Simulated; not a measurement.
# GeSiH4O (SMILES [SiH3][O][GeH]): PBE/def2-SVP

Aim: the electronic atomisation energy of GeSiH4O at PBE/def2-SVP, from 5 runs. 

The results are computed with an electronic-structure code.

68 further runs of the same task are left out: 68 set aside as unsound or not needed.

**1. The structure to begin with**

GeSiH4O: 7 atoms, total charge 0, spin state singlet. As SMILES, `[SiH3][O][GeH]`. The shape is that of a PBE0-D4/def2-TZVP optimisation. This is one conformer, not always the lowest.

Bond lengths: Si1–O2 1.643 Å, O2–Ge3 1.789 Å, Si1–H4 1.490 Å, Si1–H5 1.485 Å, Si1–H6 1.485 Å, Ge3–H7 1.605 Å. Angles: Si1–O2–Ge3 134.1°, O2–Si1–H4 110.8°, O2–Si1–H5 109.3°, O2–Si1–H6 109.3°, O2–Ge3–H7 93.5°, H4–Si1–H5 109.1°, H4–Si1–H6 109.1°, H5–Si1–H6 109.4°.

**2. The energy at PBE/def2-SVP**

Contents of molecule.yaml:

```yaml
crystal:
  periodic: [false, false, false]
  atoms:
    - {symbol: Si, position_ang: [-0.741700, 0.650900, -0.296500]}
    - {symbol: O, position_ang: [0.533500, -0.139300, 0.373700]}
    - {symbol: Ge, position_ang: [1.261400, -1.756200, 0.134200]}
    - {symbol: H, position_ang: [-1.409200, -0.197600, -1.323800]}
    - {symbol: H, position_ang: [-0.260900, 1.901300, -0.937500]}
    - {symbol: H, position_ang: [-1.722500, 0.988100, 0.766400]}
    - {symbol: H, position_ang: [2.400800, -1.515100, 1.238000]}
basis:
  gaussian: {orbitals: def2-SVP}
accuracy: high
hamiltonian: {xc: {name: PBE}}
output: {orbitals: {seedname: orbitals}}
magnetization: {spin_polarized: false}
```

Command:

```console
$ dft run molecule.yaml --threads 1 --pin off --max-ram 3480MiB --events-out events.jsonl --progress --plain --runs-dir runs
```

Output:

```text
Warning: RAYON_NUM_THREADS=1 ignored (pool sized by the plan → 1); use --threads N
Functional definition: PBE
  name "PBE"
  parameter kappa = 0.804
  parameter beta = 0.06672455060314922
  exchange = pbe_x(kappa = kappa, mu = beta*pi^2/3)
  correlation = pbe_c(beta = beta)
1725 factors; integrals over basis functions are off by at most 5.4e-9 eV
mean field evaluation 1: about -66475.7251 eV, gradient 5.9e1 eV
mean field evaluation 2: about -66393.2919 eV, gradient 1.8e2 eV
mean field evaluation 4: about -66481.8933 eV, gradient 1.1e1 eV
mean field evaluation 8: about -66482.1973 eV, gradient 7.7e-1 eV
mean field evaluation 16: about -66482.1984 eV, gradient 2.1e-5 eV
mean field -66482.19842208 eV, -2443.1757287589 hartree, gradient 6.1e-8 eV, S^2 0.000000; 0 other end points of the search recorded, 0 dependent functions left out
reference -66482.19842531 eV, -2443.1757288774 hartree; 29, 29 occupied and 55, 55 virtual orbitals, 1725 factors
Total energy: -66482.19842531 eV, -2443.1757288774 hartree
```

Run time: 5.4 s. Hardware: 1 thread of AMD EPYC 7R43 (Zen 3), shared host; peak memory 0.21 GiB.

**3. The Ge atom at the same level**

Contents of run.yaml:

```yaml
basis:
  gaussian:
    orbitals: def2-SVP
crystal:
  periodic: [false, false, false]
  atoms:
    - symbol: Ge
      position_ang: [0.000000, 0.000000, 0.000000]
magnetization:
  spin_polarized: true
  initial_magnetization: 2
hamiltonian:
  xc: pbe
accuracy: high
```

Command:

```console
$ dft run run.yaml --threads 1 --pin off --max-ram 3480MiB --events-out events.jsonl --progress --plain --runs-dir runs
```

Output:

```text
Warning: RAYON_NUM_THREADS=1 ignored (pool sized by the plan → 1); use --threads N
[... 6 set-up lines as earlier in the session ...]
315 factors; integrals over basis functions are off by at most 3.9e-9 eV
mean field evaluation 1: about -56499.9681 eV, gradient 8.7e0 eV
mean field evaluation 2: about -56499.9962 eV, gradient 8.9e0 eV
mean field evaluation 4: about -56500.1189 eV, gradient 9.6e-2 eV
mean field evaluation 8: about -56500.1184 eV, gradient 3.3e-4 eV
mean field evaluation 16: about -56500.0384 eV, gradient 2.9e0 eV
mean field evaluation 32: about -56500.1195 eV, gradient 4.7e-2 eV
mean field -56500.11842829 eV, -2076.3410550841 hartree, gradient 2.4e-8 eV, S^2 2.001881; 2 other end points of the search recorded, 0 dependent functions left out
reference -56500.11843021 eV, -2076.3410551544 hartree; 17, 15 occupied and 15, 17 virtual orbitals, 315 factors
Total energy: -56500.11843021 eV, -2076.3410551544 hartree
```

Run time: 1.8 s. Hardware: 1 thread of AMD EPYC 7R43 (Zen 3), shared host; peak memory 0.11 GiB.

**4. The H atom at the same level**

Contents of molecule.yaml:

```yaml
crystal:
  periodic: [false, false, false]
  atoms:
    - {symbol: H, position_ang: [0.000000, 0.000000, 0.000000]}
basis:
  gaussian: {orbitals: def2-SVP}
magnetization: {spin_polarized: true, initial_magnetization: 1}
hamiltonian: {xc: pbe}
accuracy: high
```

Run the same way, it converges to -0.49863 Eh (log not shown).

**5. The O atom, same level**

Contents of molecule.yaml:

```yaml
crystal:
  periodic: [false, false, false]
  atoms:
    - {symbol: O, position_ang: [0.000000, 0.000000, 0.000000]}
basis:
  gaussian:
    orbitals: def2-SVP
magnetization:
  spin_polarized: true
  initial_magnetization: 2
hamiltonian:
  xc: pbe
accuracy: high
```

Command:

```console
$ dft run molecule.yaml --threads 1 --pin off --max-ram 3480MiB --events-out events.jsonl --progress --plain --runs-dir runs
```

Output:

```text
Warning: RAYON_NUM_THREADS=1 ignored (pool sized by the plan → 1); use --threads N
[... 6 set-up lines as earlier in the session ...]
95 factors; integrals over basis functions are off by at most 1.2e-9 eV
mean field evaluation 1: about -2038.3337 eV, gradient 7.3e0 eV
mean field evaluation 2: about -2038.3974 eV, gradient 5.9e0 eV
mean field evaluation 4: about -2038.5319 eV, gradient 6.4e-3 eV
mean field evaluation 8: about -2038.5320 eV, gradient 2.8e-5 eV
mean field evaluation 16: about -2038.5319 eV, gradient 1.0e-1 eV
mean field evaluation 32: about -2038.5320 eV, gradient 7.5e-9 eV
mean field -2038.53201052 eV, -74.9146696201 hartree, gradient 7.5e-9 eV, S^2 2.001839; 2 other end points of the search recorded, 0 dependent functions left out
reference -2038.53201116 eV, -74.9146696435 hartree; 5, 3 occupied and 9, 11 virtual orbitals, 95 factors
Total energy: -2038.53201116 eV, -74.9146696435 hartree
```

Run time: 0.49 s. Hardware: 1 thread of AMD EPYC 7R43 (Zen 3), shared host.

**6. The Si atom**

Contents of input.yaml:

```yaml
crystal:
  periodic: [false, false, false]
  atoms:
    - {symbol: Si, position_ang: [0.000000, 0.000000, 0.000000]}
basis:
  gaussian:
    orbitals: def2-SVP
magnetization:
  spin_polarized: true
  initial_magnetization: 2
hamiltonian:
  xc: {name: PBE}
accuracy: high
```

Run the same way, it converges to -289.12416 Eh (log not shown).

**7. Results**

At PBE/def2-SVP:

| quantity | value |
| --- | --- |
| molecule: total energy | -2443.17573 Eh |
| molecule: HOMO energy | -5.62 eV |
| molecule: LUMO energy | -3.26 eV |
| molecule: HOMO–LUMO gap | 2.37 eV |
| Ge atom: total energy | -2076.34106 Eh |
| Ge atom: ⟨S²⟩ | 2.002 |
| H atom: total energy | -0.49863 Eh |
| H atom: ⟨S²⟩ | 0.750 |
| O atom: total energy | -74.91467 Eh |
| O atom: ⟨S²⟩ | 2.002 |
| Si atom: total energy | -289.12416 Eh |
| Si atom: ⟨S²⟩ | 2.003 |
| electronic atomisation energy | 21.805 eV |

What this shows: Taking the molecule apart into free atoms costs 21.81 eV (2104 kJ/mol), before zero-point energy and without spin-orbit coupling.
